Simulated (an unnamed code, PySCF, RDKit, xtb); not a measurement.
# Isomers of C4H9BFN, a sample narrowed down

A sample of isomers of C4H9BFN is drawn. Aim: find which of them has the lowest free energy at 298.15 K, then its properties. The sample is small against all isomers, and the most stable one of this formula need not be in it.

Plan: many cheap relaxations first (GFN2-xTB), then density-functional screening, relaxation at PBE0-D3(BJ)/def2-SVP, vibrations (at GFN2-xTB) and a final energy. The numbers are computed, not measured.

## 1. Possible bonding patterns

Isomers were taken from a list of plausible structures; this is a sample, not all of them. That gives 8 candidates.

| label | SMILES | spin |
| --- | --- | --- |
| c521 | [BH3-][N+]#C[C@H](C)CF | singlet |
| c534 | CC#CC[NH2+][BH2-]F | singlet |
| c571 | CC#[N+][B@H-](C)CF | singlet |
| c634 | BN1CC[C@H](F)C1 | singlet |
| c699 | CC#C[B@H-](F)[NH2+]C | singlet |
| c861 | NB1CC[C@H](F)C1 | singlet |
| c966 | NB[C@H]1C[C@@H](F)C1 | singlet |
| c992 | CB(C)/N=C/CF | singlet |

Candidates are built by distance geometry, with a force field where one applies, in up to four conformers (letters a to d).

## 2. Search with GFN2-xTB

All 23 starts are relaxed the same way. One of them, c571a (taken from a list of plausible isomers, embedded by distance geometry and UFF), in full:

Input file start.xyz:

```xyz
16
c571a
C      3.969749    -1.575904    -1.653206
C      2.918570    -1.049777    -0.753742
C     -0.077082    -1.055779     1.043016
C      0.586341     1.351915     0.155591
B      1.131318     0.000140     0.825113
F      1.564095     2.284130     0.103633
N      2.163035    -0.565878    -0.083870
H      3.629268    -2.527670    -2.050279
H      4.124116    -0.914683    -2.511917
H      4.960439    -1.766288    -1.042970
H      1.638938     0.276747     1.887124
H     -0.550542    -1.239555     0.040369
H      0.330350    -1.984221     1.442514
H     -0.835466    -0.658372     1.730197
H     -0.250772     1.779673     0.811867
H      0.111230     1.206777    -0.806583
```

On the command line:

```bash
$ xtb start.xyz --gfn 2 --opt
```

The log of the run (excerpt; [...] marks lines left out):

```text
* xtb version 6.7.1
[...]
          :  # basis functions                  37          :
[...]
          :  # electrons                        40          :
[...]
          :  Hamiltonian                  GFN2-xTB          :
[...]
          :  net charge                          0          :
          :  unpaired electrons                  0          :
[...]
   *** convergence criteria satisfied after 12 iterations ***
[...]
   *** GEOMETRY OPTIMIZATION CONVERGED AFTER 16 ITERATIONS ***
[...]
   *** convergence criteria satisfied after 3 iterations ***
[...]
         ::                     SUMMARY                     ::
         :::::::::::::::::::::::::::::::::::::::::::::::::::::
         :: total energy             -22.010057847324 Eh    ::
         :: gradient norm              0.000763439953 Eh/a0 ::
         :: HOMO-LUMO gap              3.484813307786 eV    ::
         ::.................................................::
         :: SCC energy               -22.314779948064 Eh    ::
         :: -> isotropic ES            0.054091449331 Eh    ::
         :: -> anisotropic ES          0.001398119034 Eh    ::
         :: -> anisotropic XC          0.017857652208 Eh    ::
         :: -> dispersion             -0.008656575793 Eh    ::
         :: repulsion energy           0.304722100740 Eh    ::
         :: add. restraining           0.000000000000 Eh    ::
         :: total charge              -0.000000000000 e     ::
         :::::::::::::::::::::::::::::::::::::::::::::::::::::
[...]
        20        2.0000           -0.3702261             -10.0744 (HOMO)
        21                         -0.2421616              -6.5896 (LUMO)
[...]
          | TOTAL ENERGY              -22.010057847324 Eh   |
          | GRADIENT NORM               0.000763439953 Eh/α |
          | HOMO-LUMO GAP               3.484813307786 eV   |
           -------------------------------------------------
[...]
```

Hardware: 4 threads of Arm Neoverse V1, shared host.

## 3. The minima found

23 of the 23 relaxations converged; 3 ended on a minimum already found. 20 distinct structures remain:

| label | start | SMILES after | spin | energy (kcal/mol) |
| --- | --- | --- | --- | --- |
| c634a | drawn | BN1CC[C@H](F)C1 | singlet | 0.0 |
| c634b | drawn | BN1CC[C@H](F)C1 | singlet | 0.4 |
| c861b | drawn | NB1CC[C@H](F)C1 | singlet | 11.6 |
| c966d | drawn | NB[C@H]1C[C@@H](F)C1 | singlet | 23.0 |
| c966a | drawn | NB[C@H]1C[C@@H](F)C1 | singlet | 23.6 |
| c966b | drawn | NB[C@H]1C[C@@H](F)C1 | singlet | 23.6 |
| c534a | drawn | CC#CC[NH2+][BH2-]F | singlet | 34.8 |
| c992b | drawn | CB(C)/N=C/CF | singlet | 35.2 |
| c534b | drawn | CC#CC[NH2+][BH2-]F | singlet | 36.4 |
| c534c | drawn | CC#CC[NH2+][BH2-]F | singlet | 36.7 |
| c534d | drawn | CC#CC[NH2+][BH2-]F | singlet | 37.7 |
| c699b | drawn | CC#C[B@H-](F)[NH2+]C | singlet | 39.4 |
| c699c | drawn | CC#C[B@H-](F)[NH2+]C | singlet | 39.9 |
| c699a | drawn | CC#C[B@H-](F)[NH2+]C | singlet | 40.0 |
| c521b | drawn | [BH3-][N+]#C[C@H](C)CF | singlet | 47.1 |
| c521a | drawn | [BH3-][N+]#C[C@H](C)CF | singlet | 47.5 |
| c521c | drawn | [BH3-][N+]#C[C@H](C)CF | singlet | 48.0 |
| c571a | drawn | CC#[N+][B@H-](C)CF | singlet | 51.3 |
| c571c | drawn | CC#[N+][B@H-](C)CF | singlet | 51.6 |
| c571b | drawn | CC#[N+][B@H-](C)CF | singlet | 54.4 |

## 4. Screening with a density functional

A choice of the minima (the low ones first, few conformers of a pattern, up to a cap) and the lowest that fell apart get a single point at r2SCAN-D4/def2-SVP on the tight-binding geometry, and one at HF/STO-3G for comparison. The lowest singlets are also tried as triplets at the same geometry (label ending in t). Within 30 kcal/mol but not screened, among others: c966b. The first, c634a:

Input file input.yaml:

```yaml
crystal:
  periodic: [false, false, false]
  atoms:
    - symbol: C
      position_ang: [-1.138633, -1.337586, 0.471929]
    - symbol: C
      position_ang: [-0.268006, -1.434947, 1.726678]
    - symbol: C
      position_ang: [0.381290, -0.051380, 1.799336]
    - symbol: C
      position_ang: [0.252252, 0.521805, 0.376171]
    - symbol: B
      position_ang: [-0.169667, -0.716393, -1.780076]
    - symbol: F
      position_ang: [-0.305963, 0.751709, 2.690664]
    - symbol: "N"
      position_ang: [-0.347144, -0.525063, -0.429458]
    - symbol: H
      position_ang: [-0.713624, -1.613004, -2.300428]
    - symbol: H
      position_ang: [0.525038, 0.018466, -2.370528]
    - symbol: H
      position_ang: [-1.363739, -2.304363, 0.026711]
    - symbol: H
      position_ang: [-2.080083, -0.826130, 0.712013]
    - symbol: H
      position_ang: [-0.837945, -1.648164, 2.628156]
    - symbol: H
      position_ang: [0.500508, -2.196042, 1.597456]
    - symbol: H
      position_ang: [1.411358, -0.075294, 2.167001]
    - symbol: H
      position_ang: [-0.404204, 1.400491, 0.422119]
    - symbol: H
      position_ang: [1.210549, 0.826942, -0.042849]
basis:
  gaussian:
    orbitals: def2-SVP
hamiltonian:
  xc: {name: r2SCAN}
  dispersion: d4
scf:
  lower_state_search: off
```

On the command line:

```bash
$ dft run input.yaml --threads 4 --pin off --max-ram 7830MiB --events-out events.jsonl --progress --plain --runs-dir runs
```

The log of the run (excerpt; [...] marks lines left out):

```text
Warning: RAYON_NUM_THREADS=4 ignored (pool sized by the plan → 4); use --threads N
Functional definition: r2SCAN
  name "r2SCAN"
[...]
1628 factors; their error is unknown
[...]
mean field -9166.46333069 eV, -336.8613141509 hartree, gradient 2.0e-6 eV, S^2 0.000000; 0 other end points of the search recorded, 0 dependent functions left out
reference -9166.46334189 eV, -336.8613145625 hartree; 27, 27 occupied and 116, 116 virtual orbitals, 1628 factors
Total energy: -9166.55579410 eV, -336.8647121184 hartree
Checks for a lower state left out: stability, starts, cluster_reference, orbital_swaps, neighbouring_geometries, increment
```

Run time: 2.3 s. Hardware: 4 threads of Arm Neoverse V1, shared host; peak memory 0.19 GiB.

Relative energies in kcal/mol, each column from its lowest structure that stays in one piece:

| label | SMILES | spin | GFN2-xTB | HF/STO-3G | r2SCAN-D4/def2-SVP |
| --- | --- | --- | --- | --- | --- |
| c861b | NB1CC[C@H](F)C1 | singlet | 11.6 | 0.0 | 0.0 |
| c634a | BN1CC[C@H](F)C1 | singlet | 0.0 | 14.5 | 28.6 |
| c634b | BN1CC[C@H](F)C1 | singlet | 0.4 | 14.7 | 29.3 |
| c966d | NB[C@H]1C[C@@H](F)C1 | singlet | 23.0 | 30.4 | 30.4 |
| c966a | NB[C@H]1C[C@@H](F)C1 | singlet | 23.6 | 30.5 | 30.8 |
| c861bt | NB1CC[C@H](F)C1 | triplet | – | – | 145.1 |
| c634at | BN1CC[C@H](F)C1 | triplet | – | – | 147.2 |

Measured from c861b, GFN2-xTB misplaces c634b by 41 kcal/mol against r2SCAN-D4/def2-SVP, so minima dropped on its energies alone could hide the lowest isomer.

## 5. Refinement at PBE0-D3(BJ)/def2-SVP

3 candidates are relaxed at PBE0-D3(BJ)/def2-SVP (chosen among the lowest in one piece, one conformer a pattern). The first, c861b:

Input file input.yaml:

```yaml
basis:
  gaussian: {orbitals: def2-SVP}
crystal:
  periodic: [false, false, false]
  atoms:
    - {symbol: C, position_ang: [-0.661044, 0.571609, -0.344436]}
    - {symbol: C, position_ang: [-0.313628, 0.147479, -1.778045]}
    - {symbol: C, position_ang: [1.081118, -0.471122, -1.683012]}
    - {symbol: C, position_ang: [1.103685, -1.289472, -0.390572]}
    - {symbol: B, position_ang: [0.101177, -0.498716, 0.557745]}
    - {symbol: F, position_ang: [1.349540, -1.256957, -2.793548]}
    - {symbol: "N", position_ang: [-0.077790, -0.708019, 1.907520]}
    - {symbol: H, position_ang: [0.431118, -1.394991, 2.439312]}
    - {symbol: H, position_ang: [-0.740686, -0.195643, 2.465131]}
    - {symbol: H, position_ang: [-0.267032, 1.573653, -0.158011]}
    - {symbol: H, position_ang: [-1.739550, 0.633937, -0.203330]}
    - {symbol: H, position_ang: [-1.002364, -0.629276, -2.115073]}
    - {symbol: H, position_ang: [-0.347515, 0.968222, -2.494599]}
    - {symbol: H, position_ang: [1.858291, 0.303655, -1.678726]}
    - {symbol: H, position_ang: [2.119550, -1.434174, -0.025085]}
    - {symbol: H, position_ang: [0.707911, -2.282214, -0.618174]}
hamiltonian: {xc: pbe0, dispersion: d3bj}
scf: {lower_state_search: off}
relax: {f_tol: 0.006}
```

On the command line:

```bash
$ dft run input.yaml --threads 4 --pin off --max-ram 7830MiB --events-out events.jsonl --progress --plain --runs-dir runs
```

The log of the run (excerpt; [...] marks lines left out):

```text
Warning: RAYON_NUM_THREADS=4 ignored (pool sized by the plan → 4); use --threads N
[...]
Functional definition: PBE0
  name "PBE0"
[...]
1626 factors; integrals over basis functions are off by at most 3.2e-4 eV
[...]
mean field -9162.61303422 eV, -336.7198183654 hartree, gradient 3.4e-6 eV, S^2 0.000000; 0 other end points of the search recorded, 0 dependent functions left out
[...]
Atom 12 at    -0.377034     0.923058    -2.541726 Å, force    -0.000369     0.001564    -0.001389 eV/Å
Atom 13 at     1.828968     0.360533    -1.589341 Å, force     0.000964     0.001034     0.000578 eV/Å
Atom 14 at     2.099940    -1.535273    -0.027538 Å, force     0.002165    -0.001486     0.001947 eV/Å
Atom 15 at     0.605033    -2.262158    -0.648099 Å, force    -0.001341    -0.001581    -0.001824 eV/Å
Dipole moment:    -0.176378     0.113029     0.707409 e Å
Checks for a lower state left out: stability, starts, cluster_reference, orbital_swaps, neighbouring_geometries, increment
```

It took 17 s on 4 threads of Arm Neoverse V1, shared host; peak memory 0.37 GiB.

Energy change by step (eV): 0.0000, -0.0398, -0.0475, -0.0493, -0.0502, -0.0504, -0.0504.

After the run. Bond lengths: C1–C2 1.533 Å, C2–C3 1.525 Å, C3–C4 1.521 Å, C1–B5 1.592 Å, C4–B5 1.588 Å, C3–F6 1.379 Å, B5–N7 1.393 Å, N7–H8 1.011 Å, N7–H9 1.011 Å, C1–H10 1.107 Å, C1–H11 1.101 Å, C2–H12 1.104 Å, C2–H13 1.101 Å, C3–H14 1.107 Å, C4–H15 1.100 Å, C4–H16 1.107 Å. Some angles: C1–C2–C3 104.8°, C2–C1–B5 102.9°, C2–C3–C4 105.9°, C2–C3–F6 111.5°, C4–C3–F6 113.0°, C3–C4–B5 102.6°, C1–B5–C4 107.5°, C1–B5–N7 126.3°, C4–B5–N7 126.2°, C1–C2–H12 110.4°.

## 6. Ranking at PBE0-D3(BJ)/def2-SVP

| label | spin | r2SCAN-D4/def2-SVP (kcal/mol) | PBE0-D3(BJ)/def2-SVP, relaxed (kcal/mol) | time |
| --- | --- | --- | --- | --- |
| c861b | singlet | 0.0 | 0.0 | 17 s |
| c634a | singlet | 28.6 | 27.2 | 38 s |
| c966d | singlet | 30.4 | 28.5 | 34 s |

c861b: Bond lengths: C1–C2 1.533 Å, C2–C3 1.525 Å, C3–C4 1.521 Å, C1–B5 1.592 Å, C4–B5 1.588 Å, C3–F6 1.379 Å, B5–N7 1.393 Å, N7–H8 1.011 Å, N7–H9 1.011 Å, C1–H10 1.107 Å, C1–H11 1.101 Å, C2–H12 1.104 Å, C2–H13 1.101 Å, C3–H14 1.107 Å, C4–H15 1.100 Å, C4–H16 1.107 Å. Some angles: C1–C2–C3 104.8°, C2–C1–B5 102.9°, C2–C3–C4 105.9°, C2–C3–F6 111.5°, C4–C3–F6 113.0°, C3–C4–B5 102.6°, C1–B5–C4 107.5°, C1–B5–N7 126.3°, C4–B5–N7 126.2°, C1–C2–H12 110.4°.

c634a: Bond lengths: C1–C2 1.522 Å, C2–C3 1.517 Å, C3–C4 1.523 Å, C3–F6 1.384 Å, C1–N7 1.461 Å, C4–N7 1.464 Å, B5–N7 1.388 Å, B5–H8 1.210 Å, B5–H9 1.210 Å, C1–H10 1.098 Å, C1–H11 1.104 Å, C2–H12 1.099 Å, C2–H13 1.102 Å, C3–H14 1.101 Å, C4–H15 1.101 Å, C4–H16 1.101 Å. Some angles: C1–C2–C3 101.6°, C2–C1–N7 103.5°, C2–C3–C4 103.7°, C2–C3–F6 108.6°, C4–C3–F6 109.2°, C3–C4–N7 105.5°, C1–N7–C4 109.3°, C1–N7–B5 125.8°, C4–N7–B5 124.9°, C1–C2–H12 114.4°.

c966d: Bond lengths: C1–C2 1.557 Å, C2–C3 1.525 Å, C1–C4 1.549 Å, C3–C4 1.525 Å, C1–B5 1.574 Å, C3–F6 1.368 Å, B5–N7 1.391 Å, N7–H8 1.011 Å, N7–H9 1.013 Å, B5–H10 1.214 Å, C1–H11 1.105 Å, C2–H12 1.100 Å, C2–H13 1.102 Å, C3–H14 1.104 Å, C4–H15 1.103 Å, C4–H16 1.100 Å. Some angles: C1–C2–C3 87.3°, C2–C1–C4 87.8°, C2–C1–B5 117.4°, C4–C1–B5 122.1°, C2–C3–C4 89.8°, C2–C3–F6 117.4°, C4–C3–F6 117.4°, C1–C4–C3 87.6°, C1–B5–N7 121.6°, C1–C2–H12 119.1°.

## 7. Vibrations and thermal terms

The lowest few in one piece go on as finalists. In this search the thermal terms come from GFN2-xTB at its own nearest minimum. The first, c861b:

Input file start.xyz:

```xyz
16
c861b
C     -0.669624     0.562577    -0.358487
C     -0.314205     0.126368    -1.784388
C      1.089631    -0.458773    -1.675568
C      1.094793    -1.298487    -0.407329
B      0.105443    -0.497148     0.542227
F      1.424388    -1.180476    -2.802296
N     -0.058573    -0.690841     1.911569
H      0.480604    -1.359073     2.445796
H     -0.733112    -0.178455     2.464208
H     -0.239976     1.560845    -0.147366
H     -1.752268     0.653862    -0.179097
H     -0.981227    -0.688589    -2.115467
H     -0.377034     0.923058    -2.541726
H      1.828968     0.360533    -1.589341
H      2.099940    -1.535273    -0.027538
H      0.605033    -2.262158    -0.648099
```

On the command line:

```bash
$ xtb start.xyz --gfn 2 --ohess tight
```

The log of the run (excerpt; [...] marks lines left out):

```text
[...]
         ::                     SUMMARY                     ::
         :::::::::::::::::::::::::::::::::::::::::::::::::::::
         :: total energy             -22.073392524134 Eh    ::
         :: gradient norm              0.000158244154 Eh/a0 ::
         :: HOMO-LUMO gap              5.898842252669 eV    ::
         ::.................................................::
         :: SCC energy               -22.321762853739 Eh    ::
         :: -> isotropic ES            0.048294715638 Eh    ::
         :: -> anisotropic ES          0.003303790026 Eh    ::
         :: -> anisotropic XC          0.003652495956 Eh    ::
         :: -> dispersion             -0.009237066463 Eh    ::
         :: repulsion energy           0.248370329605 Eh    ::
         :: add. restraining           0.000000000000 Eh    ::
         :: total charge               0.000000000000 e     ::
         :::::::::::::::::::::::::::::::::::::::::::::::::::::
[...]
          | TOTAL ENERGY              -22.073392524138 Eh   |
          | TOTAL ENTHALPY            -21.932764537915 Eh   |
          | TOTAL FREE ENERGY         -21.972071004265 Eh   |
          | GRADIENT NORM               0.000158314428 Eh/α |
[...]
```

## 8. Zero-point energy and free-energy terms

As xtb prints them, at 298.15 K, with its own treatment of low modes:

| label | SMILES | spin | lowest mode (cm⁻¹) | zero-point (kcal/mol) | G − E (kcal/mol) |
| --- | --- | --- | --- | --- | --- |
| c861b | NB1CC[C@H](F)C1 | singlet | 81 | 83.1 | 63.6 |
| c634a | BN1CC[C@H](F)C1 | singlet | 46 | 81.8 | 62.4 |
| c966d | NB[C@H]1C[C@@H](F)C1 | singlet | 54 | 82.0 | 61.9 |

## 9. The final energy

Single points at CCSD(T)/def2-SVP + MP2/def2-TZVPP - MP2/def2-SVP on the refined geometries decide the order.

c861b, CCSD(T)/def2-SVP:

Input file input.yaml:

```yaml
crystal:
  periodic: [false, false, false]
  atoms:
    - {symbol: C, position_ang: [-0.669624, 0.562577, -0.358487]}
    - {symbol: C, position_ang: [-0.314205, 0.126368, -1.784388]}
    - {symbol: C, position_ang: [1.089631, -0.458773, -1.675568]}
    - {symbol: C, position_ang: [1.094793, -1.298487, -0.407329]}
    - {symbol: B, position_ang: [0.105443, -0.497148, 0.542227]}
    - {symbol: F, position_ang: [1.424388, -1.180476, -2.802296]}
    - {symbol: N, position_ang: [-0.058573, -0.690841, 1.911569]}
    - {symbol: H, position_ang: [0.480604, -1.359073, 2.445796]}
    - {symbol: H, position_ang: [-0.733112, -0.178455, 2.464208]}
    - {symbol: H, position_ang: [-0.239976, 1.560845, -0.147366]}
    - {symbol: H, position_ang: [-1.752268, 0.653862, -0.179097]}
    - {symbol: H, position_ang: [-0.981227, -0.688589, -2.115467]}
    - {symbol: H, position_ang: [-0.377034, 0.923058, -2.541726]}
    - {symbol: H, position_ang: [1.828968, 0.360533, -1.589341]}
    - {symbol: H, position_ang: [2.099940, -1.535273, -0.027538]}
    - {symbol: H, position_ang: [0.605033, -2.262158, -0.648099]}
basis:
  gaussian:
    orbitals: def2-SVP
correlation:
  method: ccsd_t
  frozen_orbitals: {H: 0, F: 1, "N": 1, C: 1, B: 1}
```

On the command line:

```bash
$ dft run input.yaml --threads 4 --pin off --max-ram 7830MiB --events-out events.jsonl --progress --plain --runs-dir runs
```

The log of the run (excerpt; [...] marks lines left out):

```text
Warning: RAYON_NUM_THREADS=4 ignored (pool sized by the plan → 4); use --threads N
Functional definition: HF
  name "HF"
[...]
1467 factors; integrals over basis functions are off by at most 1.4e-3 eV
[...]
mean field -9118.38448067 eV, -335.0944490015 hartree, gradient 1.8e-6 eV, S^2 0.000000; 0 other end points of the search recorded, 0 dependent functions left out
7 core orbitals not correlated: weight in the atoms' cores, before any rotation towards them, 1.000 or more for the frozen orbitals, at most 0.000 for the correlated occupied ones
reference -9118.38448067 eV, -335.0944490015 hartree; 20, 20 occupied and 116, 116 virtual orbitals, 1467 factors
second order -26.91876093 eV of doubles, -0.00000000 eV of singles
cycle   1  -27.90330911 eV  change   -9.8e-1 eV  update   1.1e-1
[...]
cycle   9  -28.67543139 eV  change   -8.5e-6 eV  update   2.4e-5
perturbative correction -0.83103923 eV, -0.0305401284 hartree
Total energy: -9147.89095129 eV, -336.1787917966 hartree
```

It took 35 s on 4 threads of Arm Neoverse V1, shared host; peak memory 1.3 GiB.

## 10. c861b at MP2/def2-TZVPP

Input file input.yaml:

```yaml
crystal:
  periodic: [false, false, false]
  atoms:
    - symbol: C
      position_ang: [-0.669624, 0.562577, -0.358487]
    - symbol: C
      position_ang: [-0.314205, 0.126368, -1.784388]
    - symbol: C
      position_ang: [1.089631, -0.458773, -1.675568]
    - symbol: C
      position_ang: [1.094793, -1.298487, -0.407329]
    - symbol: B
      position_ang: [0.105443, -0.497148, 0.542227]
    - symbol: F
      position_ang: [1.424388, -1.180476, -2.802296]
    - symbol: N
      position_ang: [-0.058573, -0.690841, 1.911569]
    - symbol: H
      position_ang: [0.480604, -1.359073, 2.445796]
    - symbol: H
      position_ang: [-0.733112, -0.178455, 2.464208]
    - symbol: H
      position_ang: [-0.239976, 1.560845, -0.147366]
    - symbol: H
      position_ang: [-1.752268, 0.653862, -0.179097]
    - symbol: H
      position_ang: [-0.981227, -0.688589, -2.115467]
    - symbol: H
      position_ang: [-0.377034, 0.923058, -2.541726]
    - symbol: H
      position_ang: [1.828968, 0.360533, -1.589341]
    - symbol: H
      position_ang: [2.099940, -1.535273, -0.027538]
    - symbol: H
      position_ang: [0.605033, -2.262158, -0.648099]
basis:
  gaussian: {orbitals: def2-TZVPP}
correlation: {method: mp2, frozen_orbitals: {H: 0, F: 1, "N": 1, C: 1, B: 1}}
```

On the command line:

```bash
$ dft run input.yaml --threads 4 --pin off --max-ram 7830MiB --events-out events.jsonl --progress --plain --runs-dir runs
```

The log of the run (excerpt; [...] marks lines left out):

```text
Warning: RAYON_NUM_THREADS=4 ignored (pool sized by the plan → 4); use --threads N
[... 2 set-up lines as earlier in the session ...]
[...]
2043 factors; integrals over basis functions are off by at most 1.1e-3 eV
[...]
mean field -9128.84169868 eV, -335.4787446754 hartree, gradient 2.1e-6 eV, S^2 0.000000; 0 other end points of the search recorded, 0 dependent functions left out
7 core orbitals not correlated: weight in the atoms' cores, before any rotation towards them, 1.000 or more for the frozen orbitals, at most 0.000 for the correlated occupied ones
reference -9128.84169868 eV, -335.4787446754 hartree; 20, 20 occupied and 316, 316 virtual orbitals, 2043 factors
second order -33.59992485 eV of doubles, -0.00000000 eV of singles
Total energy: -9162.44162353 eV, -336.7135191386 hartree
```

It took 9.9 s on 4 threads of Arm Neoverse V1, shared host; peak memory 1.2 GiB.

[end of part 1 of 2]
